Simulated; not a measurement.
This script for a single point in a Gaussian basis of CH5F2NSi2, SMILES N=C([SiH2]F)[SiH2]F with the program through its Python package holds a mistake.

Script `energy.py`:
```python
'''Electronic structure of the CH5F2NSi2 molecule.'''

from pathlib import Path

import dft as az


def main() -> None:
    geometry_ang = [
        ('N', (1.8901, -0.3777, -0.5245)),
        ('C', (0.6083, -0.0698, -0.2131)),
        ('Si', (-0.4782, -1.088, 0.9288)),
        ('F', (0.4577, -2.4125, 1.2883)),
        ('Si', (-0.3166, 1.4006, -0.9007)),
        ('F', (-1.2756, 2.016, 0.2621)),
        ('H', (2.2026, -1.1893, -0.066)),
        ('H', (-1.686, -1.4843, 0.3003)),
        ('H', (-0.7236, -0.3704, 2.2629)),
        ('H', (0.5806, 2.5055, -1.3123)),
        ('H', (2.1901, -0.3777, -0.5245)),
    ]
    molecule = az.Crystal.molecule()
    for symbol, xyz in geometry_ang:
        molecule = molecule.atom(symbol, xyz)

    calc = (
        molecule.calculation()
        .basis(gaussian='def2-SVP')
        .functional('r2SCAN')
        .orbitals()
    )
    outcome = calc.run(threads=1, backend='cpu', runs_dir='ch5f2nsi2_runs')
    r = outcome.report

    print('reference energy %16.6f eV' % r['reference_energy_ev'])
    print('total energy     %16.6f eV' % r['free_energy_ev'])
    print('occupied orbitals outside the frozen core (up, down):', r['n_occupied'], ' frozen:', r['n_frozen'], ' virtual:', r['n_virtual'])

    lines = Path(r['orbitals_path']).read_text().splitlines()
    field_of = lambda key: [line.split('=')[1].strip() for line in lines if line.startswith(key)]
    orbitals = [(27.211386 * float(e), s, float(n)) for e, s, n in zip(field_of('Ene='), field_of('Spin='), field_of('Occup='))]
    homo = max(e for e, _, n in orbitals if n > 0.5)
    lumo = min(e for e, _, n in orbitals if n < 0.5)
    print(f'HOMO {homo:.3f} eV, LUMO {lumo:.3f} eV, gap {lumo - homo:.3f} eV')


if __name__ == '__main__':
    main()
```

`python energy.py` gives:
```text
reference energy    -23679.994802 eV
total energy        -23679.994802 eV
occupied orbitals outside the frozen core (up, down): [32, 32]  frozen: 0  virtual: [85, 85]
HOMO -4.929 eV, LUMO -3.169 eV, gap 1.760 eV
```

The script ran to its end, but the result can't be trusted. Why?

The fault: two atoms almost overlap. The correction:

```diff
--- before
+++ after
@@ -19,3 +19,3 @@
         ('H', (0.5806, 2.5055, -1.3123)),
-        ('H', (2.1901, -0.3777, -0.5245)),
+        ('H', (-1.194, 1.0128, -2.0051)),
     ]
```

With that change:

```console
$ python energy.py
reference energy    -23782.628822 eV
total energy        -23782.628822 eV
occupied orbitals outside the frozen core (up, down): [32, 32]  frozen: 0  virtual: [85, 85]
HOMO -6.313 eV, LUMO -3.192 eV, gap 3.121 eV
```

Caveats:
- Total energies depend on the basis set; only differences at equal settings carry meaning.
- The geometry is a force-field or estimated start, not a minimum of this method, and the basis set is short of its limit.
- Levels such as HOMO and LUMO are orbital energies: with these approximate functionals they aren't the ionisation energy and electron affinity, and their gap isn't the fundamental gap.
- Timing: 6.6 s on 1 thread of Arm Neoverse V2 (shared host), peak memory 0.23 GiB.
